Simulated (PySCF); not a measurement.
# MnH8O4 (+3): ligand-field states

What do calculations give for the ligand-field states of MnH8O4 (+3)?

Programs: PySCF 2.14.0, with routines of our own; each step states its level. All values are computed. Atoms count from 0.

### Step 1. The system as given

13 atoms, charge 3, states of the metal's open shell are computed; geometry from: model geometry, bond lengths from ionic radii.

### Step 2. Ligand-field states: state-averaged CASSCF

Job settings and geometry (Å):

```
{"job": {"kind": "lf", "basis": {"metal": "x2c-TZVPall", "ligand": "x2c-SVPall"}, "nevpt": true}, "charge": 3, "metal": "Mn", "open_shell": "d4"}
Mn     0.000000     0.000000     0.000000
O      1.088305     1.088305     1.088306
H      0.872274     1.968289     1.420282
H      1.968289     0.872274     1.420282
O     -1.088305    -1.088305     1.088306
H     -0.872274    -1.968289     1.420282
H     -1.968289    -0.872274     1.420282
O     -1.088305     1.088305    -1.088306
H     -1.968289     0.872274    -1.420282
H     -0.872274     1.968289    -1.420282
O      1.088305    -1.088305    -1.088306
H      1.968289    -0.872274    -1.420282
H      0.872274    -1.968289    -1.420282
```

With the program's defaults for keys left out, this is: state-averaged CASSCF of the metal d shell, SC-NEVPT2 on the averaged canonical orbitals, state-interaction spin-orbit coupling.

Launch:

```
> OMP_NUM_THREADS=1 python lf_run.py task.json out
```

This one command runs all jobs of the session in turn.

What it wrote:

```text
basis functions 144, electrons 62, active (4e, 5o)
stage 1: DIIS on the effective Fock matrix, level shift 0.30
cycle   1  E = -1459.3599323960  dE = -1.459e+03  max|g| = 7.270e-01
cycle   2  E = -1458.2940613096  dE =  1.066e+00  max|g| = 1.368e+00
cycle   3  E = -1458.8415318528  dE = -5.475e-01  max|g| = 1.494e+00
cycle   4  E = -1459.9167352121  dE = -1.075e+00  max|g| = 3.990e-01
cycle   5  E = -1460.0661878769  dE = -1.495e-01  max|g| = 8.744e-02
cycle   6  E = -1460.0197401491  dE =  4.645e-02  max|g| = 2.779e-01
cycle   7  E = -1459.9330384672  dE =  8.670e-02  max|g| = 4.292e-01
cycle   8  E = -1459.7894274120  dE =  1.436e-01  max|g| = 6.288e-01
cycle   9  E = -1459.9407694072  dE = -1.513e-01  max|g| = 4.023e-01
cycle  10  E = -1460.0561935426  dE = -1.154e-01  max|g| = 1.560e-01
cycle  11  E = -1460.0668404224  dE = -1.065e-02  max|g| = 1.447e-01
cycle  12  E = -1460.0646665215  dE =  2.174e-03  max|g| = 1.542e-01
cycle  13  E = -1460.0397783972  dE =  2.489e-02  max|g| = 2.285e-01
cycle  14  E = -1459.9582493991  dE =  8.153e-02  max|g| = 3.920e-01
cycle  15  E = -1459.6581311893  dE =  3.001e-01  max|g| = 7.706e-01
stage 2: quasi-Newton rotations from the point of smallest gradient
cycle  17  E = -1460.0862265593  dE = -2.004e-02  max|g| = 7.161e-02
cycle  18  E = -1460.0899390221  dE = -3.712e-03  max|g| = 2.343e-02
cycle  19  E = -1460.0903706755  dE = -4.317e-04  max|g| = 2.418e-03
cycle  20  E = -1460.0903875003  dE = -1.682e-05  max|g| = 8.774e-04
cycle  21  E = -1460.0903890773  dE = -1.577e-06  max|g| = 2.764e-04
cycle  22  E = -1460.0903891614  dE = -8.413e-08  max|g| = 5.342e-05
cycle  23  E = -1460.0903891702  dE = -8.720e-09  max|g| = 1.150e-05
cycle  24  E = -1460.0903891705  dE = -3.824e-10  max|g| = 2.496e-06
converged average energy = -1460.0903891705

 mult deg   label        CASSCF/cm-1   NEVPT2/cm-1
   5   1   5B2                 0.0           0.0
   5   2   5E               1138.3        1832.9
   5   1   5A1              5956.6        6930.4
   3   2   3E              15662.8       12469.7
   5   1   5B1             10456.0       13153.8
   1   1   1A1             21273.6       16568.3
   3   1   3B2             19299.8       17306.2
   3   1   3A2             19358.0       18011.6
   3   1   3A2             20329.8       18090.3
   3   2   3E              20757.9       19719.7
   1   2   1E              25240.2       21523.3
   3   1   3B2             24283.0       22095.8
   3   1   3A2             24706.8       22425.1
   3   2   3E              23703.7       23093.3
   3   1   3A1             24384.0       23329.6
   3   2   3E              25358.0       23522.7
   3   1   3B1             25527.6       24906.4
   3   2   3E              27079.9       25573.2
   1   1   1B1             30154.1       26067.2
   1   1   1A2             29110.4       27565.0
   3   2   3E              28899.0       27592.6
   3   1   3B2             29510.3       27956.5
   1   1   1B2             30274.7       28314.7
   3   1   3A1             29752.8       28523.3
   1   1   1A1             32494.2       28885.2
   3   1   3B1             30560.7       29358.5
   1   1   1B2             33663.4       30623.1
   3   1   3B2             35050.5       30710.4
   1   2   1E              32006.4       31073.6
   3   2   3E              31815.6       31544.4
   1   2   1E              35307.5       32868.3
   3   1   3A1             34317.9       32947.2
   3   1   3A2             32295.7       32961.0
   3   1   3B1             33250.5       33578.8
   3   2   3E              35440.1       33847.8
   1   1   1A2             36876.9       34472.2
   1   1   1B1             36834.0       35885.6
   3   2   3E              38410.0       37180.9
   1   1   1B2             40670.0       37510.9
   1   1   1A1             38467.3       37725.0
   3   1   3A2             37493.3       37936.8
   1   2   1E              39866.3       38674.2
   3   1   3A1             41260.6       38677.9
   3   1   3B1             41777.3       39082.2
   1   1   1A1             40388.9       39203.1
   1   2   1E              41651.7       39755.3
   1   1   1B2             42428.9       39824.2
   1   2   1E              43670.1       41437.9
   1   1   1B1             41829.4       41777.9
   1   1   1A1             46503.0       43599.2
   1   1   1A1             47765.6       44382.3
   1   2   1E              51355.4       46669.3
   1   1   1B1             50761.4       47060.9
   1   1   1B1             49809.9       47601.1
   1   1   1A2             53401.8       49492.8
   1   2   1E              53451.0       49933.3
   1   1   1B2             54146.7       51278.0
   3   2   3E              58617.4       51818.7
   3   1   3B1             58705.2       52201.0
   3   2   3E              60132.1       53821.0

spin-orbit levels / cm-1
      0.00  x1  5B2 0.99
      0.26  x1  5B2 0.99
      5.52  x2  5B2 0.99
      7.40  x1  5B2 0.99
   1691.05  x2  5E 1.00
   1749.43  x1  5E 0.99
   1785.47  x1  5E 0.99
   1846.77  x2  5E 0.99
   1916.59  x1  5E 1.00
   1940.97  x1  5E 0.99
   2017.26  x2  5E 1.00
   6962.25  x1  5A1 1.00
   6962.26  x1  5A1 1.00
   6967.73  x2  5A1 0.99
   6969.54  x1  5A1 0.99
  12239.92  x1  3E 0.98
  12350.66  x1  3E 1.00
  12497.92  x2  3E 1.00
  12643.99  x1  3E 1.00
  12666.47  x1  3E 1.00
  13174.89  x1  5B1 1.00
  13175.31  x2  5B1 1.00
  13176.62  x2  5B1 1.00
  16546.36  x1  1A1 0.91 3A2 0.05
  17312.91  x2  3B2 0.99
  17339.81  x1  3B2 1.00
  18032.50  x2  3A2 0.99
  18075.06  x1  3A2 0.89 3A2 0.10
  18098.40  x2  3A2 0.98
  18184.28  x1  3A2 0.84 3A2 0.08 1A1 0.07
```

Run time: 12 s. Hardware: 1 thread of Arm Neoverse V2, shared host; peak memory 0.31 GiB.

Key values:

```csv
quantity,value
spin-orbit constant ζ,332 cm⁻¹
```

Powder susceptibility:

```csv
T (K),χT (cm³ K/mol),μ(eff)
2,2.350,4.33
5,2.674,4.62
10,2.781,4.72
20,2.812,4.74
30,2.820,4.75
50,2.825,4.75
75,2.830,4.76
100,2.835,4.76
150,2.843,4.77
200,2.852,4.78
250,2.860,4.78
300,2.868,4.79
```

### Step 3. Ligand-field states: state-averaged CASSCF (angle to the S4 axis at 45°)

Job settings and geometry (Å):

```
{"job": {"kind": "lf", "basis": {"metal": "x2c-TZVPall", "ligand": "x2c-SVPall"}, "nevpt": true, "reuse": true}, "charge": 3, "metal": "Mn", "open_shell": "d4"}
Mn     0.000000     0.000000     0.000000
O      0.942500     0.942500     1.332896
H      0.681992     1.778008     1.739483
H      1.778008     0.681992     1.739483
O     -0.942500    -0.942500     1.332896
H     -0.681992    -1.778008     1.739483
H     -1.778008    -0.681992     1.739483
O     -0.942500     0.942500    -1.332896
H     -1.778008     0.681992    -1.739483
H     -0.681992     1.778008    -1.739483
O      0.942500    -0.942500    -1.332896
H      1.778008    -0.681992    -1.739483
H      0.681992    -1.778008    -1.739483
```

Level: state-averaged CASSCF of the metal d shell, SC-NEVPT2 on the averaged canonical orbitals, state-interaction spin-orbit coupling.

What it wrote:

```text
basis functions 144, electrons 62, active (4e, 5o)
start from the orbitals of the previous structure
stage 1: DIIS on the effective Fock matrix, level shift 0.30
cycle   1  E = -1456.7673897715  dE = -1.457e+03  max|g| = 2.247e+00
cycle   2  E = -1459.7569333330  dE = -2.990e+00  max|g| = 7.604e-01
cycle   3  E = -1460.0147542977  dE = -2.578e-01  max|g| = 1.819e-01
cycle   4  E = -1460.0590445949  dE = -4.429e-02  max|g| = 7.236e-02
cycle   5  E = -1460.0728764982  dE = -1.383e-02  max|g| = 3.338e-02
cycle   6  E = -1460.0738848977  dE = -1.008e-03  max|g| = 2.067e-02
cycle   7  E = -1460.0745314548  dE = -6.466e-04  max|g| = 2.049e-02
cycle   8  E = -1460.0746980567  dE = -1.666e-04  max|g| = 2.361e-02
cycle   9  E = -1460.0749813227  dE = -2.833e-04  max|g| = 1.829e-02
cycle  10  E = -1460.0751104687  dE = -1.291e-04  max|g| = 1.815e-02
cycle  11  E = -1460.0751666834  dE = -5.621e-05  max|g| = 1.137e-02
cycle  12  E = -1460.0751238286  dE =  4.285e-05  max|g| = 1.312e-02
cycle  13  E = -1460.0750099532  dE =  1.139e-04  max|g| = 1.728e-02
cycle  14  E = -1460.0744617493  dE =  5.482e-04  max|g| = 2.641e-02
cycle  15  E = -1460.0726707788  dE =  1.791e-03  max|g| = 4.060e-02
cycle  16  E = -1460.0664560547  dE =  6.215e-03  max|g| = 6.585e-02
stage 2: quasi-Newton rotations from the point of smallest gradient
cycle  18  E = -1460.0752979675  dE = -1.313e-04  max|g| = 2.713e-03
cycle  19  E = -1460.0753100845  dE = -1.212e-05  max|g| = 1.482e-03
cycle  20  E = -1460.0753113253  dE = -1.241e-06  max|g| = 6.068e-04
cycle  21  E = -1460.0753115880  dE = -2.627e-07  max|g| = 5.645e-05
cycle  22  E = -1460.0753115919  dE = -3.868e-09  max|g| = 1.637e-05
cycle  23  E = -1460.0753115923  dE = -4.695e-10  max|g| = 4.008e-06
converged average energy = -1460.0753115923

 mult deg   label        CASSCF/cm-1   NEVPT2/cm-1
   5   2   5E                  0.0           0.0
   5   1   5B2              5072.9        5306.5
   5   1   5A1              4996.8        5575.5
   5   1   5B1             11814.0       14054.5
   3   1   3B2             18352.1       14540.0
   3   2   3E              17823.1       14706.0
   3   1   3A2             18660.6       16778.1
   1   1   1A1             23379.2       18444.5
   3   1   3A2             22906.0       20371.8
   3   2   3E              21599.3       20463.5
   3   1   3B1             22721.7       20793.5
   3   2   3E              22624.5       21267.9
   3   2   3E              25248.1       22429.7
   1   2   1E              27788.2       24046.1
   1   1   1A2             27868.3       25463.1
   3   2   3E              27693.3       25513.3
   3   1   3B2             27250.7       26074.3
   3   1   3A1             26497.5       26190.2
   3   1   3A2             28206.5       26335.6
   3   1   3B1             29292.7       27528.0
   3   2   3E              28304.2       27600.8
   3   1   3A1             30924.8       28879.8
   1   1   1B1             32477.4       28889.1
   3   1   3B2             30785.0       28955.5
   3   2   3E              30967.9       29095.2
   1   1   1B2             32454.3       29186.7
   1   2   1E              31813.1       30360.5
   1   1   1B2             34116.2       31411.0
   1   1   1A1             34136.4       31694.4
   3   1   3A1             34188.6       32156.1
   1   2   1E              35995.6       33065.9
   1   1   1A1             36403.1       33265.3
   3   1   3B2             37629.2       33319.9
   3   1   3A2             33069.9       33685.5
   3   2   3E              36687.5       34291.9
   3   1   3A2             35420.6       34721.2
   3   1   3B1             34819.4       34825.5
   1   1   1B1             36366.7       34861.0
   1   1   1B2             39397.2       36365.2
   3   2   3E              38369.7       36741.7
   1   1   1A2             39294.0       36989.6
   1   2   1E              38939.3       37984.0
   1   2   1E              41354.3       38206.1
   1   1   1B1             40733.7       38572.0
   1   1   1A1             40787.3       38951.6
   3   1   3A1             42332.3       39443.6
   3   1   3B1             42644.1       39855.9
   1   1   1B2             43072.5       40626.4
   1   2   1E              44404.0       41100.6
   1   1   1A1             45458.4       42112.7
   1   1   1B1             45759.0       43766.6
   1   2   1E              50325.3       45528.9
   1   1   1A1             51010.1       47099.8
   1   1   1B2             53199.7       48873.1
   1   1   1B1             53257.1       49511.0
   1   2   1E              54225.2       49980.3
   3   2   3E              57544.4       50156.6
   1   1   1A2             55894.4       51505.0
   3   2   3E              58342.1       51856.3
   3   1   3B1             59726.9       52828.3

spin-orbit levels / cm-1
      0.00  x2  5E 1.00
     50.99  x1  5E 0.99
     84.24  x1  5E 1.00
    143.97  x2  5E 1.00
    224.40  x1  5E 1.00
    226.81  x1  5E 1.00
    315.61  x2  5E 1.00
   5449.39  x1  5B2 1.00
   5449.52  x1  5B2 1.00
   5470.86  x2  5B2 1.00
   5477.94  x1  5B2 1.00
   5746.01  x1  5A1 1.00
   5746.09  x1  5A1 1.00
   5752.76  x2  5A1 1.00
   5754.99  x1  5A1 0.99
  14208.85  x1  5B1 0.98
  14211.19  x2  5B1 0.98
  14217.75  x1  5B1 0.99
  14217.91  x1  5B1 0.99
  14573.51  x1  3B2 0.76 3E 0.22
  14596.17  x2  3B2 0.72 3E 0.26
  14604.60  x1  3E 0.97
  14715.89  x1  3E 1.00
  14970.33  x2  3E 0.73 3B2 0.26
  15043.50  x1  3E 1.00
  15164.93  x1  3E 0.78 3B2 0.22
  16842.05  x1  3A2 0.95 1A1 0.04
  16946.35  x2  3A2 1.00
  18746.02  x1  1A1 0.93 3A2 0.04
  20477.86  x2  3A2 0.72 3E 0.25
```

Wall time 8.4 s (1 thread of Arm Neoverse V2, shared host); peak memory 0.31 GiB.

In short:

```csv
quantity,value
spin-orbit constant ζ,332 cm⁻¹
```

Powder susceptibility:

```csv
T (K),χT (cm³ K/mol),μ(eff)
2,1.316,3.24
20,1.686,3.67
100,2.286,4.28
300,2.706,4.65
```

### Step 4. Ligand-field states: state-averaged CASSCF (angle to the S4 axis at 50°)

Job settings and geometry (Å):

```
{"job": {"kind": "lf", "basis": {"metal": "x2c-TZVPall", "ligand": "x2c-SVPall"}, "nevpt": true, "reuse": true}, "charge": 3, "metal": "Mn", "open_shell": "d4"}
Mn     0.000000     0.000000     0.000000
O      1.021058     1.021058     1.211655
H      0.784513     1.880529     1.581258
H      1.880529     0.784513     1.581258
O     -1.021058    -1.021058     1.211655
H     -0.784513    -1.880529     1.581258
H     -1.880529    -0.784513     1.581258
O     -1.021058     1.021058    -1.211655
H     -1.880529     0.784513    -1.581258
H     -0.784513     1.880529    -1.581258
O      1.021058    -1.021058    -1.211655
H      1.880529    -0.784513    -1.581258
H      0.784513    -1.880529    -1.581258
```

Level: state-averaged CASSCF of the metal d shell, SC-NEVPT2 on the averaged canonical orbitals, state-interaction spin-orbit coupling.

What it wrote:

```text
basis functions 144, electrons 62, active (4e, 5o)
start from the orbitals of the previous structure
stage 1: DIIS on the effective Fock matrix, level shift 0.30
cycle   1  E = -1459.0098350087  dE = -1.459e+03  max|g| = 1.931e+00
cycle   2  E = -1459.9989371242  dE = -9.891e-01  max|g| = 4.485e-01
cycle   3  E = -1460.0688411167  dE = -6.990e-02  max|g| = 1.114e-01
cycle   4  E = -1460.0649765392  dE =  3.865e-03  max|g| = 1.240e-01
cycle   5  E = -1460.0548136104  dE =  1.016e-02  max|g| = 1.609e-01
cycle   6  E = -1460.0530779250  dE =  1.736e-03  max|g| = 1.577e-01
cycle   7  E = -1460.0541756210  dE = -1.098e-03  max|g| = 1.574e-01
cycle   8  E = -1460.0544325548  dE = -2.569e-04  max|g| = 1.690e-01
cycle   9  E = -1460.0485750387  dE =  5.858e-03  max|g| = 1.601e-01
cycle  10  E = -1460.0321834029  dE =  1.639e-02  max|g| = 2.222e-01
cycle  11  E = -1459.9910731904  dE =  4.111e-02  max|g| = 3.277e-01
cycle  12  E = -1459.8751889573  dE =  1.159e-01  max|g| = 5.312e-01
cycle  13  E = -1459.1949390232  dE =  6.802e-01  max|g| = 1.030e+00
cycle  14  E = -1457.2384434770  dE =  1.956e+00  max|g| = 1.962e+00
cycle  15  E = -1455.7026384219  dE =  1.536e+00  max|g| = 2.485e+00
stage 2: quasi-Newton rotations from the point of smallest gradient
cycle  17  E = -1460.0854914055  dE = -1.665e-02  max|g| = 2.105e-02
cycle  18  E = -1460.0866159817  dE = -1.125e-03  max|g| = 1.772e-02
cycle  19  E = -1460.0868102327  dE = -1.943e-04  max|g| = 5.155e-03
cycle  20  E = -1460.0868346550  dE = -2.442e-05  max|g| = 5.807e-04
cycle  21  E = -1460.0868355603  dE = -9.053e-07  max|g| = 1.475e-04
cycle  22  E = -1460.0868356392  dE = -7.898e-08  max|g| = 3.771e-05
cycle  23  E = -1460.0868356431  dE = -3.909e-09  max|g| = 9.799e-06
converged average energy = -1460.0868356431

 mult deg   label        CASSCF/cm-1   NEVPT2/cm-1
   5   2   5E                  0.0           0.0
   5   1   5B2              2090.6        1842.4
   5   1   5A1              5015.7        5371.3
   3   2   3E              16275.9       12739.8
   5   1   5B1             10648.8       12758.5
   3   1   3B2             18519.8       15194.1
   1   1   1A1             21728.0       16607.8
   3   1   3A2             18542.5       16877.4
   3   1   3A2             21068.9       18008.1
   3   2   3E              20870.9       19645.5
   3   2   3E              22597.3       21218.1
   1   2   1E              26036.0       21932.9
   3   2   3E              24829.7       22104.4
   3   1   3B1             23959.8       22570.4
   3   1   3B2             25360.8       23406.6
   3   1   3A2             26080.4       23648.3
   3   1   3A1             25352.6       24450.5
   3   2   3E              27381.9       25408.3
   1   1   1A2             27827.2       25567.1
   1   1   1B1             30960.8       26703.2
   3   1   3B1             29213.1       27122.0
   3   2   3E              28815.2       27350.0
   3   1   3A1             29616.9       27427.1
   3   1   3B2             29578.7       27590.8
   3   2   3E              29670.1       28174.1
   1   1   1B2             31282.9       28786.1
   1   1   1B2             33316.6       29655.2
   1   2   1E              31411.8       29955.2
   1   1   1A1             33836.9       29964.9
   3   1   3B2             35644.0       30831.6
   3   1   3A1             33742.2       31607.6
   1   2   1E              35499.3       32432.4
   3   1   3A2             32312.4       32511.7
   3   2   3E              35602.1       33302.9
   3   1   3B1             33506.1       33348.5
   1   1   1A1             35925.3       34219.0
   1   1   1B1             36304.3       34796.7
   1   1   1A2             37710.2       35015.8
   3   1   3A2             35883.5       35515.2
   1   1   1B2             39336.4       35809.9
   3   2   3E              37836.4       35926.0
   1   2   1E              38881.4       37732.4
   3   1   3A1             41281.1       38186.7
   1   1   1A1             40228.5       38382.1
   1   2   1E              41246.0       38397.6
   3   1   3B1             41696.6       38596.3
   1   1   1B2             42434.8       39524.8
   1   1   1B1             40883.3       39570.0
   1   2   1E              43453.8       40290.0
   1   1   1A1             45600.4       42118.8
   1   1   1B1             47036.3       44362.5
   1   2   1E              50125.1       44775.9
   1   1   1A1             48977.9       44942.9
   1   1   1B1             51628.9       47579.5
   1   1   1B2             53012.0       48998.6
   1   2   1E              53305.3       49026.2
   1   1   1A2             54129.0       49584.7
   3   2   3E              57729.5       50412.2
   3   1   3B1             58563.2       51444.1
   3   2   3E              58487.4       51500.3

spin-orbit levels / cm-1
      0.00  x2  5E 1.00
     44.69  x1  5E 0.99
     78.99  x1  5E 1.00
    135.78  x2  5E 0.99
    210.44  x1  5E 0.99
    225.78  x1  5E 1.00
    311.76  x2  5E 1.00
   1995.17  x1  5B2 0.99
   1995.32  x1  5B2 0.99
   2020.33  x2  5B2 0.99
   2028.57  x1  5B2 0.99
   5542.98  x1  5A1 1.00
   5542.99  x1  5A1 1.00
   5548.95  x2  5A1 1.00
   5550.94  x1  5A1 0.99
  12638.54  x1  3E 0.97
  12751.82  x1  3E 0.99
  12895.87  x2  3E 0.89 5B1 0.10
  12919.06  x1  5B1 0.99
  12922.20  x1  5B1 1.00
  12922.53  x1  5B1 0.99
  12922.80  x2  5B1 0.90 3E 0.10
  13046.18  x1  3E 0.98
  13080.74  x1  3E 1.00
  15353.92  x2  3B2 0.99
  15378.09  x1  3B2 0.99
  16524.92  x1  1A1 0.60 3A2 0.37
  17043.72  x2  3A2 1.00
  17324.84  x1  3A2 0.62 1A1 0.37
  18159.25  x2  3A2 0.99
```

Wall time 8.4 s (1 thread of Arm Neoverse V2, shared host); peak memory 0.32 GiB.

Key values:

```csv
quantity,value
spin-orbit constant ζ,332 cm⁻¹
```

Powder susceptibility:

```csv
T (K),χT (cm³ K/mol),μ(eff)
2,1.312,3.24
20,1.704,3.69
100,2.266,4.26
300,2.675,4.62
```

[end of part 1 of 3]
